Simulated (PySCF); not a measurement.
**C₄H₆O₂Se: a tour of settings**

Aim: see how C₄H₆O₂Se (`C=C([Se]C)C(=O)O`) answers to the choice of functional, basis, grid and SCF options.

Programs: PySCF 2.14.0, with density-fitted response routines of our own. Each step states its level of theory. These are calculated values for one molecule, in the gas phase or a continuum, unless marked as measured. Atoms count from 0, in the outputs and in this text.

1 further run of the same task is left out (for a known fault of the program).

## 1. The starting structure

13 atoms, charge 0, multiplicity 1; geometry from: GFN2-xTB.

Bonds of the start (Å): C0–C1 1.33, C1–Se2 1.90, Se2–C3 1.95, C1–C4 1.48, C4–O5 1.20, C4–O6 1.34, C0–H7 1.08, C0–H8 1.08, C3–H9 1.09, C3–H10 1.09, C3–H11 1.09, O6–H12 0.97.

## 2. NMR shieldings: PBE0/pcSseg-1

The job: settings as JSON, then the geometry in Å.

```
{"job": {"kind": "nmr", "xc": "PBE0", "basis": "pcSseg-1", "pop": true}, "charge": 0, "multiplicity": 1}
C     -0.504111    -1.342261     0.358462
C     -0.569948    -0.046298     0.053651
Se     0.872905     1.134466    -0.302697
C      2.364984    -0.112833    -0.131765
C     -1.875123     0.641048    -0.040031
O     -2.952532     0.133194     0.119000
O     -1.711345     1.938549    -0.334603
H     -1.416121    -1.887635     0.536994
H      0.422117    -1.882095     0.439468
H      3.273304     0.451604    -0.323025
H      2.390832    -0.518372     0.876083
H      2.263766    -0.905343    -0.868831
H     -2.563117     2.396463    -0.400434
```

Method: GIAO PBE0/pcSseg-1 NMR shielding, non-relativistic, gas phase.

Started as:

```bash
$ OMP_NUM_THREADS=1 python probes_run.py task.json out
```

This one command runs all jobs of the session in turn.

Log:

```text
coarse grid: 53248 points
cycle   1  E = -2706.9441322679  dE =  1.018e-01  |g| = 1.130e+00  |ddm| = 3.581e+00
cycle   2  E = -2706.5913995874  dE =  3.527e-01  |g| = 1.706e+00  |ddm| = 2.130e+00
cycle   3  E = -2707.0782352672  dE = -4.868e-01  |g| = 4.260e-01  |ddm| = 1.746e+00
cycle   4  E = -2707.1087733422  dE = -3.054e-02  |g| = 1.436e-01  |ddm| = 3.839e-01
cycle   5  E = -2707.1121796357  dE = -3.406e-03  |g| = 2.895e-02  |ddm| = 9.344e-02
cycle   6  E = -2707.1123008569  dE = -1.212e-04  |g| = 7.922e-03  |ddm| = 2.078e-02
cycle   7  E = -2707.1123138527  dE = -1.300e-05  |g| = 2.455e-03  |ddm| = 1.068e-02
cycle   8  E = -2707.1123155890  dE = -1.736e-06  |g| = 4.371e-04  |ddm| = 3.436e-03
final grid: 112560 points
cycle   9  E = -2707.1123238533  dE =  2.759e-08  |g| = 6.814e-04  |ddm| = 1.641e-03
cycle  10  E = -2707.1123236106  dE =  2.427e-07  |g| = 1.278e-03  |ddm| = 1.557e-03
cycle  11  E = -2707.1123239536  dE = -3.431e-07  |g| = 1.504e-04  |ddm| = 1.045e-03
cycle  12  E = -2707.1123239585  dE = -4.913e-09  |g| = 2.078e-05  |ddm| = 1.345e-04
cycle  13  E = -2707.1123239586  dE = -1.055e-10  |g| = 4.975e-06  |ddm| = 2.191e-05
converged SCF energy = -2707.1123239586

GIAO shielding tensors (ppm)
atom      isotropic    diamagn.    paramagn.     s11        s22        s33       span
  0 C       57.256     252.814    -195.558    -56.656     53.944    174.482    231.138
  1 C       36.860     260.075    -223.214    -66.046     49.994    126.634    192.679
  2 Se    1535.545    2996.624   -1461.079   1132.418   1463.719   2010.499    878.081
  3 C      172.322     249.247     -76.926    161.613    169.795    185.557     23.944
  4 C       19.974     245.239    -225.265    -81.924     69.002     72.844    154.768
  5 O      -68.606     400.724    -469.330   -276.738   -220.635    291.555    568.293
  6 O      129.846     392.528    -262.682     -2.666    149.902    242.301    244.967
  7 H       24.654      30.227      -5.573     21.849     23.031     29.082      7.232
  8 H       26.110      32.360      -6.250     22.632     23.677     32.021      9.389
  9 H       29.875      28.479       1.396     24.151     26.818     38.655     14.504
 10 H       29.665      30.308      -0.644     24.247     26.752     37.995     13.748
 11 H       29.675      30.305      -0.629     24.234     26.781     38.010     13.776
 12 H       25.716      28.749      -3.033     20.564     21.877     34.709     14.145
```

It took 35 s on 1 thread of Arm Neoverse V1, shared host; peak memory 0.85 GiB.

Shifts follow as δ = σ(reference) − σ, with reference shieldings (ppm) from runs at the same level and on the same kind of geometry: ¹H TMS 31.72, ¹³C TMS 186.9, ¹⁷O H2O 336.1, ⁷⁷Se Me2Se 1758. The references are single molecules in the gas phase, so shifts against H2O, NH3, PH3, H3PO4 or CFCl3 are not on the usual liquid scales and can be off by tens of ppm. Atoms listed in one row are averaged.

| atoms | environment | σ (ppm) | δ (ppm) |
| --- | --- | --- | --- |
| C4 | carboxylic acid carbon | 20.0 | 167.0 |
| C1 | α carbon of a C=C–C=O unit | 36.9 | 150.1 |
| C0 | β carbon of a C=C–C=O unit | 57.3 | 129.7 |
| C3 | methyl carbon bonded to Se | 172.3 | 14.6 |
| H7 | hydrogen on a β carbon of a C=C–C=O unit | 24.65 | 7.06 |
| H12 | hydrogen on an acid hydroxyl oxygen | 25.72 | 6.00 |
| H8 | hydrogen on a β carbon of a C=C–C=O unit | 26.11 | 5.61 |
| H9, H10, H11 | hydrogen on a methyl carbon bonded to Se | 29.74 | 1.98 |
| Se2 | selenium bonded to 2 C | 1536 | 223 |
| O5 | carbonyl oxygen | -68.6 | 404.7 |
| O6 | acid hydroxyl oxygen | 129.8 | 206.2 |

The run also stored atomic charges by several schemes (e):

| atoms | Mulliken | IAO | Hirshfeld | ESP fit |
| --- | --- | --- | --- | --- |
| C0 | -0.01 | -0.30 | -0.09 | -0.24 |
| C1 | -0.50 | -0.19 | -0.05 | -0.19 |
| Se2 | 0.08 | 0.25 | 0.06 | 0.00 |
| C3 | -0.37 | -0.55 | -0.14 | -0.59 |
| C4 | 0.60 | 0.53 | 0.20 | 0.73 |
| O5 | -0.40 | -0.46 | -0.26 | -0.52 |
| O6 | -0.37 | -0.48 | -0.16 | -0.57 |

Mayer bond orders: C0–C1 1.86, C1–Se2 1.03, Se2–C3 1.03, C1–C4 0.92, C4–O5 1.99, C4–O6 1.13.

Orbitals, density, ELF and potential are computed afterwards from the orbital file.

Frontier orbitals at PBE0/pcSseg-1, with the share of their density that lies nearest to each atom:

| orbital | energy (eV) | lies on |
| --- | --- | --- |
| HOMO | -6.27 | Se2 67 %; C0 15 % |
| LUMO | -1.45 | C0, C4 about 22 % each; C1 17 %; O5 13 % |

ELF in a plane through or near 11 of the atoms.

Ten even steps from '0' (0.00) to '9' (1.00):
```
0000000000000000000000000000
0000000000000000000000000000
0000000000000000000000000000
0000000000023320000000000000
0000000000157751012100000000
0000499810366772167567850000
0001899961424352188799980000
0001899986726622063388830000
0000488723832164138721000000
0000014423534873868244441000
0000013565201525771878873000
0000001120013697324753862000
0000000000598216203898741000
0000000003999539930576310000
0000000005999689980022000000
0000000000462179991000000000
0000000000000038850000000000
0000000000000000000000000000
0000000000000000000000000000
0000000000000000000000000000
```
The map spans 11.4 Å across and 9.7 Å up, centred on the molecule. Atoms in the plane (x, y in Å): C0 (0.1, -1.5), C1 (0.5, -0.2), Se2 (-0.5, 1.4), C3 (-2.3, 0.6), C4 (2.0, 0.1), O5 (2.9, -0.7), O6 (2.2, 1.4), H7 (0.8, -2.3), H8 (-0.9, -1.8), H9 (-3.0, 1.4), H12 (3.1, 1.7).

log10 of the density (e/Å³) in the same plane.

Values, 10 rows by 14 columns:
```
-4.0 -4.0 -4.0 -4.0 -4.0 -4.0 -4.0 -4.0 -4.0 -4.0 -4.0 -4.0 -4.0 -4.0
-4.0 -4.0 -4.0 -4.0 -3.9 -3.0 -2.6 -2.7 -3.4 -3.9 -4.0 -4.0 -4.0 -4.0
-4.0 -4.0 -3.1 -2.4 -2.3 -1.6 -1.0 -1.3 -1.8 -1.4 -1.7 -2.2 -3.6 -4.0
-4.0 -3.2 -1.6 -0.4 -0.6 -0.5  0.9 -0.2 -0.8  0.6  0.2 -0.6 -2.5 -4.0
-4.0 -3.0 -1.5 -0.1  0.8  0.0  0.6 -0.1 -0.5  0.3 -0.3 -1.2 -2.5 -4.0
-4.0 -3.3 -2.0 -0.7 -0.1 -0.7 -0.7  0.6  0.3  0.6  0.6 -0.2 -1.7 -3.9
-4.0 -4.0 -2.9 -2.0 -1.7 -1.0  0.0  0.8 -0.5 -0.6  0.4 -0.4 -1.9 -4.0
-4.0 -4.0 -4.0 -3.4 -2.6 -1.1 -0.3  0.0  0.0 -1.5 -1.6 -2.0 -3.4 -4.0
-4.0 -4.0 -4.0 -4.0 -3.7 -2.7 -2.2 -1.6 -1.5 -2.6 -3.7 -4.0 -4.0 -4.0
-4.0 -4.0 -4.0 -4.0 -4.0 -4.0 -3.9 -3.5 -3.6 -4.0 -4.0 -4.0 -4.0 -4.0
```
The map spans 11.4 Å across and 9.7 Å up, centred on the molecule. Atoms in the plane (x, y in Å): C0 (0.1, -1.5), C1 (0.5, -0.2), Se2 (-0.5, 1.4), C3 (-2.3, 0.6), C4 (2.0, 0.1), O5 (2.9, -0.7), O6 (2.2, 1.4), H7 (0.8, -2.3), H8 (-0.9, -1.8), H9 (-3.0, 1.4), H12 (3.1, 1.7).

On the surface of density 0.002 e/bohr³ the electrostatic potential runs from -1.53 V near O5 to 2.35 V near H12.

## 3. Indirect couplings: B97-D/def2-SVPD

Same as in step 2 but for these lines:

```diff
@@ -1,2 +1,2 @@
-{"job": {"kind": "nmr", "xc": "PBE0", "basis": "pcSseg-1", "pop": true}, "charge": 0, "multiplicity": 1}
+{"job": {"kind": "j", "xc": "B97-D", "basis": "def2-SVPD"}, "charge": 0, "multiplicity": 1}
 C     -0.504111    -1.342261     0.358462
```

With the program's defaults for keys left out, this is: B97-D/def2-SVPD indirect spin-spin coupling, non-relativistic, gas phase.

Log:

```text
coarse grid: 53248 points
cycle   1  E = -2708.3330200886  dE =  6.005e-02  |g| = 1.029e+00  |ddm| = 6.372e+00
cycle   2  E = -2707.3311365709  dE =  1.002e+00  |g| = 2.363e+00  |ddm| = 5.380e+00
cycle   3  E = -2708.4620301361  dE = -1.131e+00  |g| = 6.253e-01  |ddm| = 4.674e+00
cycle   4  E = -2708.5420721728  dE = -8.004e-02  |g| = 1.473e-01  |ddm| = 8.233e-01
cycle   5  E = -2708.5452037935  dE = -3.132e-03  |g| = 6.667e-02  |ddm| = 2.812e-01
cycle   6  E = -2708.5462284650  dE = -1.025e-03  |g| = 1.593e-02  |ddm| = 1.224e-01
cycle   7  E = -2708.5462891643  dE = -6.070e-05  |g| = 7.207e-03  |ddm| = 3.631e-02
cycle   8  E = -2708.5463017525  dE = -1.259e-05  |g| = 1.727e-03  |ddm| = 1.250e-02
cycle   9  E = -2708.5463021768  dE = -4.243e-07  |g| = 9.523e-04  |ddm| = 4.004e-03
final grid: 112560 points
cycle  10  E = -2708.5462906350  dE =  1.590e-06  |g| = 2.462e-03  |ddm| = 1.465e-02
cycle  11  E = -2708.5462778488  dE =  1.279e-05  |g| = 6.659e-03  |ddm| = 1.341e-02
cycle  12  E = -2708.5462925779  dE = -1.473e-05  |g| = 6.084e-04  |ddm| = 1.002e-02
cycle  13  E = -2708.5462926856  dE = -1.077e-07  |g| = 6.258e-05  |ddm| = 9.714e-04
cycle  14  E = -2708.5462926864  dE = -8.263e-10  |g| = 1.905e-05  |ddm| = 1.110e-04
converged SCF energy = -2708.5462926864

Indirect spin-spin couplings (Hz)
  i      j    bonds     total        FC       PSO       DSO        SD
  0 C    1 C    1    182.135   189.254    -7.425     0.305         -
  0 C    3 C    3      5.888     5.982    -0.138     0.043         -
  0 C    4 C    2     -2.299    -2.576     0.220     0.057         -
  0 C    5 O    3     -5.444    -5.477     0.036    -0.003         -
  0 C    6 O    3     -3.592    -3.146    -0.490     0.045         -
  0 C    7 H    1    200.527   199.625     0.070     0.832         -
  0 C    8 H    1    193.191   192.184     0.135     0.872         -
  0 C    9 H    4      0.686     0.916     0.097    -0.326         -
  0 C   10 H    4      2.016     1.946    -0.184     0.254         -
  0 C   11 H    4      1.997     1.925    -0.181     0.252         -
  0 C   12 H    4      1.800     1.914     0.391    -0.506         -
  1 C    3 C    2     -3.928    -3.737    -0.188    -0.003         -
  1 C    4 C    1    160.442   161.904    -1.933     0.471         -
  1 C    5 O    2     -4.389    -4.382    -0.005    -0.002         -
  1 C    6 O    2    -41.704   -41.892     0.242    -0.055         -
  1 C    7 H    2     -7.882    -6.479    -1.318    -0.085         -
  1 C    8 H    2     -9.832    -8.557    -1.187    -0.089         -
  1 C    9 H    3      9.403     9.864     0.111    -0.572         -
  1 C   10 H    3      0.799     0.859    -0.197     0.137         -
  1 C   11 H    3      0.899     0.947    -0.193     0.145         -
  1 C   12 H    3     11.236    11.402     0.417    -0.583         -
  3 C    4 C    3      2.667     2.707     0.053    -0.093         -
  3 C    5 O    4     -0.549    -0.455    -0.140     0.047         -
  3 C    6 O    4     -5.366    -5.479     0.036     0.077         -
  3 C    7 H    4      1.545     1.627     0.154    -0.236         -
  3 C    8 H    4      0.931     0.655    -0.228     0.504         -
  3 C    9 H    1    166.732   164.959     0.767     1.006         -
  3 C   10 H    1    165.296   163.603     0.660     1.033         -
  3 C   11 H    1    165.191   163.499     0.659     1.033         -
  3 C   12 H    5      0.449     0.776     0.239    -0.566         -
  4 C    5 O    1      3.451    -6.977    10.563    -0.136         -
  4 C    6 O    1     23.946    19.038     5.100    -0.192         -
  4 C    7 H    3      8.582     8.572    -0.249     0.259         -
  4 C    8 H    3     14.547    14.623     0.212    -0.289         -
  4 C    9 H    4      0.208     0.476     0.161    -0.429         -
  4 C   10 H    4     -0.461    -0.340     0.081    -0.202         -
  4 C   11 H    4     -0.454    -0.337     0.077    -0.193         -
  4 C   12 H    2     -6.538    -5.219    -0.931    -0.388         -
  5 O    7 H    4      0.587     0.615     0.151    -0.178         -
  5 O    8 H    4      0.853     0.937    -0.269     0.185         -
  5 O    9 H    5     -0.188    -0.285    -0.101     0.198         -
  5 O   10 H    5      0.159     0.085    -0.053     0.126         -
  5 O   11 H    5      0.152     0.081    -0.052     0.123         -
  5 O   12 H    3      1.363    -0.729     2.076     0.016         -
  6 O    8 H    4     -1.967    -1.938    -0.237     0.208         -
  6 O    9 H    5      0.695     0.542    -0.087     0.240         -
  6 O   12 H    1    -98.987   -89.931    -8.538    -0.518         -
  7 H    8 H    2     -7.157    -6.762     2.556    -2.952         -
  7 H    9 H    5     -0.538     0.048     0.930    -1.516         -
  7 H   10 H    5     -0.448    -0.343     0.525    -0.630         -
  7 H   11 H    5     -0.454    -0.350     0.518    -0.622         -
  7 H   12 H    5     -0.313     0.077     1.128    -1.518         -
  8 H    9 H    5     -0.192    -0.053     0.639    -0.779         -
  8 H   10 H    5      0.500    -0.589    -1.485     2.574         -
  8 H   11 H    5      0.510    -0.551    -1.415     2.476         -
  9 H   10 H    2    -11.424   -11.803     2.243    -1.863         -
  9 H   11 H    2    -11.434   -11.814     2.241    -1.860         -
  9 H   12 H    6     -0.963    -0.063     0.862    -1.762         -
 10 H   11 H    2     -8.369    -8.711     2.221    -1.880         -
 10 H   12 H    6     -0.871    -0.067     0.899    -1.703         -
 11 H   12 H    6     -0.860    -0.064     0.891    -1.687         -
```

Wall time 44 s (1 thread of Arm Neoverse V1, shared host); peak memory 0.71 GiB.

This basis has no tight s functions, so the Fermi-contact terms are rough.

A choice of the couplings up to four bonds, sorted by the number of bonds, with means over like pairs; isotopes 13C, 1H, 17O:

| pair | bonds | J (Hz) | Fermi contact (Hz) | dihedral (°) |
| --- | --- | --- | --- | --- |
| C0–H7 | 1 | 200.5 | 199.6 | – |
| C0–H8 | 1 | 193.2 | 192.2 | – |
| C0–C1 | 1 | 182.1 | 189.3 | – |
| C3–H9 | 1 | 165.7 | 164.0 | – |
| C1–C4 | 1 | 160.4 | 161.9 | – |
| O6–H12 | 1 | -99.0 | -89.9 | – |
| C4–O6 | 1 | 23.9 | 19.0 | – |
| C4–O5 | 1 | 3.5 | -7.0 | – |
| C1–O6 | 2 | -41.7 | -41.9 | – |
| H9–H10 | 2 | -10.4 | -10.8 | – |
| C1–H8 | 2 | -9.8 | -8.6 | – |
| C1–H7 | 2 | -7.9 | -6.5 | – |
| H7–H8 | 2 | -7.2 | -6.8 | – |
| C4–H12 | 2 | -6.5 | -5.2 | – |
| C1–O5 | 2 | -4.4 | -4.4 | – |
| C1–C3 | 2 | -3.9 | -3.7 | – |
| C0–C4 | 2 | -2.3 | -2.6 | – |
| C4–H8 | 3 | 14.5 | 14.6 | -180 |
| C1–H12 | 3 | 11.2 | 11.4 | 180 |
| C4–H7 | 3 | 8.6 | 8.6 | 0 |
| C0–C3 | 3 | 5.9 | 6.0 | 1 |
| C0–O5 | 3 | -5.4 | -5.5 | -1 |
| C1–H9 | 3 | 3.7 | 3.9 | – |
| C0–O6 | 3 | -3.6 | -3.1 | 179 |
| C3–C4 | 3 | 2.7 | 2.7 | -179 |
| O5–H12 | 3 | 1.4 | -0.7 | 0 |
| C3–O6 | 4 | -5.4 | -5.5 | – |
| O6–H8 | 4 | -2.0 | -1.9 | – |
| C0–H12 | 4 | 1.8 | 1.9 | – |
| C0–H9 | 4 | 1.6 | 1.6 | – |
| C3–H7 | 4 | 1.5 | 1.6 | – |

The spin-dipole term was not solved, so all couplings lack that part.

The response was solved for the nuclei of C, H alone, so couplings that need other nuclei can be missing.

Quadrupole couplings from the field gradients of the same density:

| atom | isotope | eQq/h (MHz) | η |
| --- | --- | --- | --- |
| O6 | 17O | -8.762 | 0.45 |
| O5 | 17O | 8.293 | 0.01 |

Joined with the shifts from before (PBE0/pcSseg-1, unscaled), the couplings predict the line list below for 600 MHz.

¹H NMR δ 7.06 (d, J = 7.2 Hz, 1H), 6.00 (br s, 1H), 5.61 (d, J = 7.2 Hz, 1H), 1.98 (s, 3H).

## 4. Shielding tensors: revPBE/STO-3G

Same as in step 3 but for these lines:

```diff
@@ -1,2 +1,2 @@
-{"job": {"kind": "j", "xc": "B97-D", "basis": "def2-SVPD"}, "charge": 0, "multiplicity": 1}
+{"job": {"kind": "nmr", "xc": "revPBE", "basis": "STO-3G", "pop": false, "grid": 0, "scf": {"max_cycle": 51}}, "charge": 0, "multiplicity": 1}
 C     -0.504111    -1.342261     0.358462
```

Level: GIAO revPBE/STO-3G NMR shielding, non-relativistic, gas phase.

Log:

```text
final grid: 12688 points
cycle   1  E = -2676.8281043466  dE = -1.724e+00  |g| = 8.507e-01  |ddm| = 4.936e+00
cycle   2  E = -2676.0574716181  dE =  7.706e-01  |g| = 1.723e+00  |ddm| = 3.795e+00
cycle   3  E = -2677.0328480196  dE = -9.754e-01  |g| = 4.705e-01  |ddm| = 2.972e+00
cycle   4  E = -2677.0814424306  dE = -4.859e-02  |g| = 2.706e-01  |ddm| = 9.048e-01
cycle   5  E = -2677.1000290738  dE = -1.859e-02  |g| = 1.027e-01  |ddm| = 4.720e-01
cycle   6  E = -2677.1035909590  dE = -3.562e-03  |g| = 3.326e-02  |ddm| = 2.012e-01
cycle   7  E = -2677.1039319965  dE = -3.410e-04  |g| = 1.177e-02  |ddm| = 5.766e-02
cycle   8  E = -2677.1039735622  dE = -4.157e-05  |g| = 1.185e-03  |ddm| = 1.479e-02
cycle   9  E = -2677.1039743630  dE = -8.008e-07  |g| = 1.331e-04  |ddm| = 3.182e-03
cycle  10  E = -2677.1039743680  dE = -4.983e-09  |g| = 8.892e-05  |ddm| = 4.201e-04
cycle  11  E = -2677.1039743709  dE = -2.876e-09  |g| = 1.884e-05  |ddm| = 1.632e-04
cycle  12  E = -2677.1039743710  dE = -1.114e-10  |g| = 4.810e-06  |ddm| = 3.518e-05
converged SCF energy = -2677.1039743710

GIAO shielding tensors (ppm)
atom      isotropic    diamagn.    paramagn.     s11        s22        s33       span
  0 C      135.657     255.112    -119.454     59.773    136.016    211.183    151.410
  1 C      119.197     255.530    -136.333     49.716    116.130    191.746    142.030
  2 Se    2312.449    2974.140    -661.691   2124.918   2326.151   2486.277    361.358
  3 C      216.444     246.577     -30.134    210.768    211.002    227.561     16.792
  4 C      125.132     258.468    -133.336     48.936    144.362    182.099    133.162
  5 O      -25.268     382.766    -408.034   -384.332    -98.045    406.573    790.905
  6 O      199.321     378.042    -178.721     65.791    259.313    272.860    207.069
  7 H       27.044      31.991      -4.948     24.315     24.725     32.092      7.777
  8 H       28.153      34.026      -5.873     24.536     26.707     33.214      8.678
  9 H       31.762      29.458       2.304     25.230     28.508     41.549     16.319
 10 H       31.680      31.409       0.271     26.012     28.988     40.041     14.028
 11 H       31.695      31.405       0.290     26.017     28.998     40.070     14.053
 12 H       27.024      29.298      -2.274     21.667     25.471     33.934     12.267
```

Run time: 5.3 s. Hardware: 1 thread of Arm Neoverse V1, shared host; peak memory 0.47 GiB.

It converged, yet the result is unsound: grid level 0 is too coarse; the basis STO-3G is minimal. Its shieldings differ from those of step 2 (PBE0/pcSseg-1) by up to 777 ppm (Se2).

(Continued in part 2 of 2.)
